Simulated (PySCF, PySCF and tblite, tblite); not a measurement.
**C8H10FN: a path driven as rotation about a bond, and NMR exchange**

Aim: the barrier and rate of rotation about a bond in C8H10FN (`CCc1ccc(N)cc1F`), and what it does to NMR lines.

Computed with tblite 0.8.0 (tight binding) and PySCF 2.14.0 (DFT, with response routines of our own); each step states its level. Atoms count from 0 throughout.

## 1. The starting structure

20 atoms, charge 0, multiplicity 1; geometry from: force field or distance geometry start.

Bonds of the start (Å): C0–C1 1.52, C0–H10 1.09, C0–H11 1.09, C0–H12 1.11, C1–C2 1.52, C1–H13 1.09, C1–H14 1.10, C2–C3 1.40, C2–C8 1.39, C3–C4 1.40, C3–H15 1.08, C4–C5 1.39, C4–H16 1.09, C5–C7 1.40, C5–N6 1.40, C7–C8 1.39, C7–H19 1.08, C8–F9 1.35, N6–H17 1.01, N6–H18 1.01.

## 2. GFN2-xTB relaxation, start minimum

Job settings and geometry (Å):

```
{"job": {"xc": "GFN2-xTB", "basis": "xTB", "kind": "relax"}, "charge": 0, "multiplicity": 1}
C     -2.878000    -0.457400     0.536600
C     -2.111800     0.603300    -0.244500
C     -0.615900     0.337400    -0.193200
C     -0.001900    -0.410000    -1.201000
C      1.374200    -0.666200    -1.126400
C      2.154000    -0.131800    -0.108700
N      3.509700    -0.480700     0.001800
C      1.531600     0.572800     0.925000
C      0.160000     0.810100     0.862100
F     -0.423300     1.507600     1.858400
H     -2.596300    -0.474600     1.591000
H     -2.721700    -1.458200     0.126500
H     -3.964500    -0.242000     0.497700
H     -2.446600     0.620900    -1.278700
H     -2.323100     1.602400     0.176700
H     -0.584200    -0.833000    -2.000200
H      1.832900    -1.279100    -1.900000
H      4.058300     0.154900     0.565100
H      3.953200    -0.698000    -0.874900
H      2.088300     0.932200     1.783800
```

On the command line:

```console
OMP_NUM_THREADS=1 python ens_run.py task.json out
```

One launch serves the whole session.

Standard output:

```text
step      E/eV     max force
  0    -813.04610    1.356
  1    -813.09303    0.647
  2    -813.10914    0.329
  3    -813.12095    0.174
  4    -813.12446    0.126
  5    -813.12606    0.096
  6    -813.12771    0.099
  7    -813.12885    0.072
  8    -813.12943    0.047
  9    -813.12982    0.039
 10    -813.13020    0.058
 11    -813.13050    0.047
 12    -813.13067    0.026
 13    -813.13078    0.028
 14    -813.13088    0.027
 15    -813.13099    0.029
 16    -813.13110    0.024
 17    -813.13116    0.024
 18    -813.13122    0.019
 19    -813.13127    0.018
 20    -813.13135    0.019
 21    -813.13144    0.021
 22    -813.13153    0.021
 23    -813.13163    0.023
 24    -813.13173    0.027
 25    -813.13184    0.026
 26    -813.13196    0.028
 27    -813.13207    0.025
 28    -813.13215    0.020
 29    -813.13222    0.021
 30    -813.13228    0.016
 31    -813.13234    0.015
 32    -813.13238    0.017
 33    -813.13242    0.017
 34    -813.13246    0.013
 35    -813.13250    0.013
 36    -813.13254    0.013
 37    -813.13257    0.013
 38    -813.13262    0.015
 39    -813.13267    0.016
 40    -813.13272    0.015
 41    -813.13277    0.016
 42    -813.13281    0.016
 43    -813.13286    0.016
 44    -813.13289    0.016
 45    -813.13291    0.010
 46    -813.13293    0.010
 47    -813.13294    0.008
 48    -813.13295    0.007
 49    -813.13295    0.005
 50    -813.13296    0.005
 51    -813.13296    0.005
 52    -813.13296    0.007
 53    -813.13297    0.005
 54    -813.13297    0.006
 55    -813.13298    0.004
 56    -813.13298    0.004
 57    -813.13298    0.005
 58    -813.13299    0.003
 59    -813.13299    0.003
```

Gain 0.087 eV; displacement 0.05 Å root mean square.

## 3. Relaxed scan, rotation

Job settings and geometry (Å):

```
{"job": {"xc": "GFN2-xTB", "basis": "xTB", "coordinate": [["t", [4, 5, 6, 17], 0.25], ["t", [4, 5, 6, 18], 0.25], ["t", [7, 5, 6, 17], 0.25], ["t", [7, 5, 6, 18], 0.25]], "kind": "drive"}, "charge": 0, "multiplicity": 1}
C     -2.863220    -0.473117     0.549775
C     -2.114991     0.603622    -0.238941
C     -0.634968     0.352587    -0.208612
C      0.006933    -0.390027    -1.192061
C      1.361497    -0.647910    -1.141077
C      2.138015    -0.168782    -0.084815
N      3.476211    -0.483508     0.010115
C      1.513695     0.578926     0.912490
C      0.157784     0.816537     0.832812
F     -0.412688     1.551516     1.818756
H     -2.548043    -0.464321     1.590495
H     -2.657329    -1.458079     0.135855
H     -3.935356    -0.294686     0.511170
H     -2.462329     0.604178    -1.274069
H     -2.330571     1.580573     0.198100
H     -0.573949    -0.768178    -2.020639
H      1.832083    -1.226914    -1.922175
H      4.033955     0.097027     0.614477
H      3.931873    -0.768945    -0.840857
H      2.076250     0.970178     1.746166
```

Standard output:

```text
point  coordinate     E/eV
  0     14.700     -813.10804
  1     29.400     -813.04413
  2     44.300     -812.95607
  3     59.400     -812.86695
  4     74.700     -812.80033
  5     90.100     -812.77536
  6    105.600     -812.80045
  7    120.800     -812.86655
  8    135.900     -812.95563
  9    150.800     -813.04362
 10    165.500     -813.10751
 11    180.100     -813.13027
```

The highest point is number 5, 7.7 kcal/mol above the first.

## 4. Nudged elastic band, leg 1

The job, as its differences from that of step 3:

```diff
@@ -1,2 +1,2 @@
-{"job": {"xc": "GFN2-xTB", "basis": "xTB", "coordinate": [["t", [4, 5, 6, 17], 0.25], ["t", [4, 5, 6, 18], 0.25], ["t", [7, 5, 6, 17], 0.25], ["t", [7, 5, 6, 18], 0.25]], "kind": "drive"}, "charge": 0, "multiplicity": 1}
+{"job": {"xc": "GFN2-xTB", "basis": "xTB", "kind": "neb"}, "charge": 0, "multiplicity": 1}
 C     -2.863220    -0.473117     0.549775
```

Standard output:

```text
image   E - E0 / eV
  0       0.0000
  1       0.1129
  2       0.3041
  3       0.3516
  4       0.1816
  5       0.0224
  6       0.0005
```

The highest point is number 3, 8.1 kcal/mol above the first.

## 5. Saddle search, leg 1

Job settings and geometry (Å):

```
{"job": {"xc": "GFN2-xTB", "basis": "xTB", "kind": "saddle"}, "charge": 0, "multiplicity": 1}
C     -2.860437    -0.471515     0.559391
C     -2.110748     0.609159    -0.222109
C     -0.633988     0.339597    -0.216759
C     -0.042519    -0.494419    -1.157181
C      1.313791    -0.758347    -1.138764
C      2.132735    -0.181827    -0.176968
N      3.532469    -0.451048    -0.230751
C      1.561219     0.648273     0.782607
C      0.201020     0.882988     0.750655
F     -0.327265     1.688533     1.703597
H     -2.540140    -0.475434     1.598473
H     -2.662162    -1.452639     0.133343
H     -3.931521    -0.286490     0.527962
H     -2.470713     0.626883    -1.252671
H     -2.309920     1.582942     0.228364
H     -0.662501    -0.935893    -1.923745
H      1.763047    -1.402739    -1.877175
H      3.826746    -0.997052     0.573003
H      4.059514     0.416636    -0.213339
H      2.161371     1.112390     1.552068
```

Standard output:

```text
step      E/eV     max force
  0    -812.78140   0.0604
  1    -812.77643   0.1808
  2    -812.77891   0.0414
  3    -812.77674   0.0627
  4    -812.77696   0.0157
  5    -812.77679   0.1106
  6    -812.77707   0.0096
  7    -812.77718   0.0143
  8    -812.77721   0.0041
lowest wavenumbers (cm-1): -334.2 38.5 90.2 200.0 205.4 214.4
```

Point group C1; 1 imaginary mode, 334i cm⁻¹, carried by H17, H18. Steps downhill from it reached both ends.

## 6. Saddle search, other pyramid

Job settings and geometry (Å):

```
{"job": {"xc": "GFN2-xTB", "basis": "xTB", "kind": "saddle"}, "charge": 0, "multiplicity": 1}
C     -2.837751    -0.443422     0.618233
C     -2.117183     0.586744    -0.254492
C     -0.637591     0.333767    -0.254740
C     -0.026477    -0.456781    -1.219006
C      1.331552    -0.715488    -1.188110
C      2.127587    -0.186916    -0.181093
N      3.524393    -0.481952    -0.194336
C      1.537502     0.607588     0.797340
C      0.179690     0.847675     0.744217
F     -0.367582     1.625274     1.709535
H     -2.490862    -0.375173     1.646716
H     -2.644281    -1.450557     0.254676
H     -3.910441    -0.266528     0.602957
H     -2.496438     0.528547    -1.276426
H     -2.318810     1.587030     0.133632
H     -0.631719    -0.873835    -2.010485
H      1.795050    -1.329308    -1.943522
H      3.945909    -0.158941    -1.060283
H      3.674300    -1.485571    -0.147661
H      2.121970     1.038966     1.597426
```

Standard output:

```text
step      E/eV     max force
  0    -812.73167   0.5442
  1    -812.77015   0.0742
  2    -812.77036   0.0149
  3    -812.77037   0.0014
lowest wavenumbers (cm-1): -336.4 37.3 90.1 198.5 204.9 215.1
```

Point group C1; 1 imaginary mode, 336i cm⁻¹, carried by H18, H17. Steps downhill from it reached both ends.

## 7. Shieldings, start: PBE/pcSseg-1 in benzene

Job settings and geometry (Å):

```
{"job": {"kind": "nmr", "xc": "PBE", "basis": "pcSseg-1", "solvent": "benzene", "pop": false}, "charge": 0, "multiplicity": 1}
C     -2.863220    -0.473117     0.549775
C     -2.114991     0.603622    -0.238941
C     -0.634968     0.352587    -0.208612
C      0.006933    -0.390027    -1.192061
C      1.361497    -0.647910    -1.141077
C      2.138015    -0.168782    -0.084815
N      3.476211    -0.483508     0.010115
C      1.513695     0.578926     0.912490
C      0.157784     0.816537     0.832812
F     -0.412688     1.551516     1.818756
H     -2.548043    -0.464321     1.590495
H     -2.657329    -1.458079     0.135855
H     -3.935356    -0.294686     0.511170
H     -2.462329     0.604178    -1.274069
H     -2.330571     1.580573     0.198100
H     -0.573949    -0.768178    -2.020639
H      1.832083    -1.226914    -1.922175
H      4.033955     0.097027     0.614477
H      3.931873    -0.768945    -0.840857
H      2.076250     0.970178     1.746166
```

Standard output:

```text
coarse grid: 17040 points
cycle   1  E = -464.6398824447  dE =  1.326e+00  |g| = 7.552e-01  |ddm| = 4.412e+00
cycle   2  E = -464.4761488838  dE =  1.637e-01  |g| = 1.126e+00  |ddm| = 1.729e+00
cycle   3  E = -464.7676221747  dE = -2.915e-01  |g| = 1.867e-01  |ddm| = 1.099e+00
cycle   4  E = -464.7765032658  dE = -8.881e-03  |g| = 5.838e-02  |ddm| = 2.544e-01
cycle   5  E = -464.7773152845  dE = -8.120e-04  |g| = 2.341e-02  |ddm| = 7.912e-02
cycle   6  E = -464.7774565103  dE = -1.412e-04  |g| = 5.384e-03  |ddm| = 2.747e-02
cycle   7  E = -464.7774627283  dE = -6.218e-06  |g| = 1.981e-03  |ddm| = 6.251e-03
final grid: 165984 points
cycle   8  E = -464.8646273445  dE = -4.835e-05  |g| = 1.809e-02  |ddm| = 6.945e-02
cycle   9  E = -464.8644981614  dE =  1.292e-04  |g| = 3.072e-02  |ddm| = 4.386e-02
cycle  10  E = -464.8646989970  dE = -2.008e-04  |g| = 4.680e-03  |ddm| = 3.122e-02
cycle  11  E = -464.8647038362  dE = -4.839e-06  |g| = 9.455e-04  |ddm| = 5.923e-03
cycle  12  E = -464.8647040470  dE = -2.108e-07  |g| = 3.768e-04  |ddm| = 1.304e-03
cycle  13  E = -464.8647040791  dE = -3.209e-08  |g| = 6.164e-05  |ddm| = 3.769e-04
cycle  14  E = -464.8647040799  dE = -8.455e-10  |g| = 2.194e-05  |ddm| = 9.552e-05
converged SCF energy = -464.8647040799

GIAO shielding tensors (ppm)
atom      isotropic    diamagn.    paramagn.     s11        s22        s33       span
  0 C      162.149     246.034     -83.885    148.176    155.231    183.040     34.864
  1 C      153.947     244.954     -91.008    140.281    154.532    167.027     26.746
  2 C       59.202     265.220    -206.019     -0.001     16.968    160.638    160.639
  3 C       49.069     251.945    -202.876    -48.146     42.266    153.087    201.233
  4 C       72.385     254.390    -182.005     -8.933     67.971    158.117    167.050
  5 C       33.271     257.358    -224.087    -44.475      3.043    141.243    185.718
  6 N      183.041     312.384    -129.344    145.461    157.021    246.639    101.178
  7 C       81.246     257.200    -175.954     19.258     74.550    149.930    130.672
  8 C       11.971     249.456    -237.485    -61.163     28.423     68.653    129.816
  9 F      280.533     478.971    -198.439    199.194    275.854    366.549    167.355
 10 H       30.501      30.153       0.349     25.880     30.478     35.146      9.266
 11 H       30.706      30.079       0.628     26.598     29.962     35.559      8.961
 12 H       30.374      26.913       3.461     26.379     26.848     37.896     11.517
 13 H       29.423      30.487      -1.064     24.826     28.563     34.880     10.054
 14 H       28.619      30.389      -1.770     24.593     28.385     32.878      8.286
 15 H       24.520      33.608      -9.087     21.311     23.776     28.473      7.162
 16 H       25.251      32.837      -7.586     21.775     25.536     28.442      6.667
 17 H       28.023      29.951      -1.928     21.409     27.022     35.637     14.229
 18 H       27.995      29.791      -1.796     21.513     26.690     35.782     14.269
 19 H       25.317      32.786      -7.468     21.674     25.245     29.034      7.360
```

It took 56 s on 1 thread of Arm Neoverse N1, shared host; peak memory 0.9 GiB.

Key values: HOMO -4.80 eV, LUMO -0.89 eV; dipole 2.86 D.

(Part 1 of 2 ends here.)
